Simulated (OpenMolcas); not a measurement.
# triplet C2H7BO: levels of theory compared

We compute a comparison of 3 runs (U-r2SCAN/cc-pVDZ, UM06-L/cc-pVDZ, ROMP2/cc-pVDZ) of triplet C2H7BO. 

The calculation is run with OpenMolcas 26.06.

2 further runs of the same task are left out: 2 set aside as unsound or not needed.

## 1. The molecule

The species is C2H7BO (11 atoms), meant as a triplet with charge 0. SMILES of the parent species: `CBOC`. The shape is that of a PBE0-D4/def2-TZVP optimisation. This is one conformer, not always the lowest. That shape belongs to the parent species and isn't relaxed for this state.

Bond lengths: C1–B2 1.560 Å, B2–O3 1.348 Å, O3–C4 1.411 Å, C1–H5 1.091 Å, C1–H6 1.096 Å, C1–H7 1.096 Å, B2–H8 1.208 Å, C4–H9 1.092 Å, C4–H10 1.094 Å, C4–H11 1.092 Å. Some angles: C1–B2–O3 119.6°, B2–O3–C4 122.3°, C1–B2–H8 122.0°, O3–B2–H8 118.4°, B2–C1–H5 113.4°, B2–C1–H6 110.3°, B2–C1–H7 110.1°, O3–C4–H9 109.0°, O3–C4–H10 111.4°, O3–C4–H11 109.1°.

## 2. A single-point energy at U-r2SCAN/cc-pVDZ (run 1)

mol.inp reads:

```
* C2H7BO Kohn-Sham DFT
&gateway
baslib=$CurrDir
coord
11
bohr
C     -2.46836026     2.53544554    -0.68918312
B     -0.82146395     0.39060639     0.48584859
O      1.18410239    -0.50474585    -0.80351155
C      2.74841768    -2.43717978     0.15854802
H     -1.82547544     3.13127619    -2.55604356
H     -4.44350201     1.92997729    -0.82694415
H     -2.48631266     4.18498748     0.56294941
H     -1.28255712    -0.50682455     2.53374479
H      2.73329987    -4.03078582    -1.15292191
H      2.10477696    -3.07288365     2.01709367
H      4.68047367    -1.72758762     0.30934817
basis=cc-pVDZ
group=NoSym
&seward
gridinput
Grid=UltraFine
End of Grid
&scf
uhf
spin=3
ksdft=2
1.0 MGGA_X_R2SCAN
1.0 MGGA_C_R2SCAN
thresholds=1e-10 1e-07 1e-07 1e-05
prorbitals=1
```

The basis set cc-pVDZ is read from a file made from the Basis Set Exchange's data (not shown).

On the command line:

```
export MOLCAS_MEM=1860
pymolcas mol.inp > mol.log
```

What it wrote:

```text
--- Start Module: gateway ---
[...]
--- Stop Module: gateway /rc=_RC_ALL_IS_WELL_ ---
--- Start Module: seward ---
[...]
      Basis functions           91
--- Stop Module: seward /rc=_RC_ALL_IS_WELL_ ---
[...]
--- Start Module: scf ---
[...]
       Convergence after  25 Iterations
[...]
::    Total KS-DFT energy                            -180.2117263199
[...]
      Total spin, S                                     1.0018576146
[...]
      Total electronic charge=   32.000000
      Total            charge=   -0.000000
[...]
      Dipole Moment (debye):
      Origin of the operator (angstrom)=    0.1161   -0.0245   -0.1183
                   X=  8.8101E-01               Y= -8.9448E-01               Z=  2.4622E-01           Total=  1.2794E+00
      Quadrupole Moment (debye*angstrom):
[...]
--- Stop Module: scf /rc=_RC_ALL_IS_WELL_ ---
[...]
```

It took 2.8 min on 1 thread of Arm Neoverse V1, shared host; peak memory 0.5 GiB.

## 3. The energy at UM06-L/cc-pVDZ (run 2)

mol.xyz reads:

```xyz
11

C     -1.306200     1.341700    -0.364700
B     -0.434700     0.206700     0.257100
O      0.626600    -0.267100    -0.425200
C      1.454400    -1.289700     0.083900
H     -0.966000     1.657000    -1.352600
H     -2.351400     1.021300    -0.437600
H     -1.315700     2.214600     0.297900
H     -0.678700    -0.268200     1.340800
H      1.446400    -2.133000    -0.610100
H      1.113800    -1.626100     1.067400
H      2.476800    -0.914200     0.163700
```

calc.input reads:

```
&GATEWAY
 BasLib=$CurrDir
 Coord=mol.xyz
 Basis=cc-pVDZ
 Group=NoSym

&SEWARD
 GridInput
 Grid=UltraFine
 End of Grid

&SCF
 UHF
 Spin=3
 KSDFT=M06L
 Thresholds=1e-10 1e-07 1e-07 1e-05
 PrOrbitals=1
```

The basis set cc-pVDZ is read from a file made from the Basis Set Exchange's data (not shown).

On the command line:

```
export MOLCAS_MEM=1860
pymolcas calc.input > calc.log
```

What it wrote:

```text
--- Start Module: gateway ---
[...]
--- Stop Module: gateway /rc=_RC_ALL_IS_WELL_ ---
--- Start Module: seward ---
[...]
      Basis functions           91
--- Stop Module: seward /rc=_RC_ALL_IS_WELL_ ---
[...]
--- Start Module: scf ---
[...]
       Convergence after  27 Iterations
[...]
::    Total KS-DFT energy                            -180.2887243568
[...]
      Total spin, S                                     1.0018253202
[...]
      Total electronic charge=   32.000000
      Total            charge=   -0.000000
[...]
      Dipole Moment (debye):
      Origin of the operator (angstrom)=    0.1161   -0.0245   -0.1183
                   X=  9.2974E-01               Y= -9.4042E-01               Z=  2.5469E-01           Total=  1.3467E+00
      Quadrupole Moment (debye*angstrom):
[...]
--- Stop Module: scf /rc=_RC_ALL_IS_WELL_ ---
[...]
```

It took 3 min on 1 thread of Arm Neoverse V1, shared host; peak memory 0.5 GiB.

## 4. The energy at ROMP2/cc-pVDZ (run 3)

struct.xyz reads:

```xyz
11

C     -1.306200     1.341700    -0.364700
B     -0.434700     0.206700     0.257100
O      0.626600    -0.267100    -0.425200
C      1.454400    -1.289700     0.083900
H     -0.966000     1.657000    -1.352600
H     -2.351400     1.021300    -0.437600
H     -1.315700     2.214600     0.297900
H     -0.678700    -0.268200     1.340800
H      1.446400    -2.133000    -0.610100
H      1.113800    -1.626100     1.067400
H      2.476800    -0.914200     0.163700
```

run.input reads:

```
>>> EXPORT MOLCAS_PRINT=2
&GATEWAY
BasLib=$CurrDir
Coord=struct.xyz
Basis=cc-pVDZ
Group=NoSym
&SEWARD
&SCF
UHF
Spin=3
Thresholds=1e-10 1e-07 1e-07 1e-05
PrOrbitals=1
&RASSCF
FileOrb=$Project.UnaOrb
Spin=3
Nactel=2 0 0
Inactive=15
Ras2=2
OutOrbitals=Canonical
OrbListing=Nothing
&CASPT2
IPEA=0.0
Frozen=4
```

The basis set cc-pVDZ is read from a file made from the Basis Set Exchange's data (not shown).

On the command line:

```
export MOLCAS_MEM=1860
pymolcas run.input > run.log
```

What it wrote:

```text
--- Start Module: gateway ---
[...]
--- Stop Module: gateway /rc=_RC_ALL_IS_WELL_ ---
[...]
      Basis functions           91
[...]
       Convergence after  30 Iterations
[...]
::    Total SCF energy                               -179.1534596375
[...]
      Total spin, S                                     1.0055446748
[...]
--- Start Module: rasscf ---
[...]
      Number of active orbitals                  2
[...]
      Spin quantum number                      1.0
[...]
      Active orbitals                            2
[...]
      Number of CSFs                             1
[...]
      Number of root(s) required                 1
[...]
      Convergence after 18 iterations
[...]
      printout of CI-coefficients larger than  0.05 for root  1
      energy=    -179.147488
      conf/sym  11     Coeff  Weight
             1  uu   1.00000 1.00000
      Natural orbitals and occupation numbers for root  1
      sym 1:   1.000000   1.000000
      ************************************************************************************************************************
      *                                                    Final results                                                     *
[...]
::    RASSCF root number  1 Total energy:   -179.14748850
[...]
      Total electronic charge=   32.000000
      Total            charge=   -0.000000
[...]
      Dipole Moment (debye):
      Origin of the operator (angstrom)=    0.1161   -0.0245   -0.1183
                   X= -1.9742E-02               Y= -8.1472E-01               Z=  1.3378E+00           Total=  1.5665E+00
      Quadrupole Moment (debye*angstrom):
[...]
--- Stop Module: rasscf /rc=_RC_ALL_IS_WELL_ ---
[...]
      E2 (Variational):          -0.5808889982
      Total energy:            -179.7283774949
[...]
      Reference weight:           0.82918
[...]
::    CASPT2 Root  1     Total energy:   -179.72837749
[...]
```

Wall time 23 s (1 thread of Arm Neoverse V1, shared host); peak memory 0.5 GiB.

## 5. The series

```tsv
run	level	integration grid	frozen core orbitals	energy (Eh)	dipole moment (D)	HOMO energy (eV)	⟨S²⟩	wall time
1	U-r2SCAN/cc-pVDZ	UltraFine	–	-180.211726	1.28	-1.26	2.006	2.8 min
2	UM06-L/cc-pVDZ	UltraFine	–	-180.288724	1.35	-0.95	2.005	3 min
3	ROMP2/cc-pVDZ	–	4	-179.728377	–	–	–	23 s
```

## 6. Results

| quantity | value |
| --- | --- |
| run 3: total energy | -179.72838 Eh |

Totals of different functionals can't be ranked against each other. All runs together took 6.3 min, the longest 3 min.
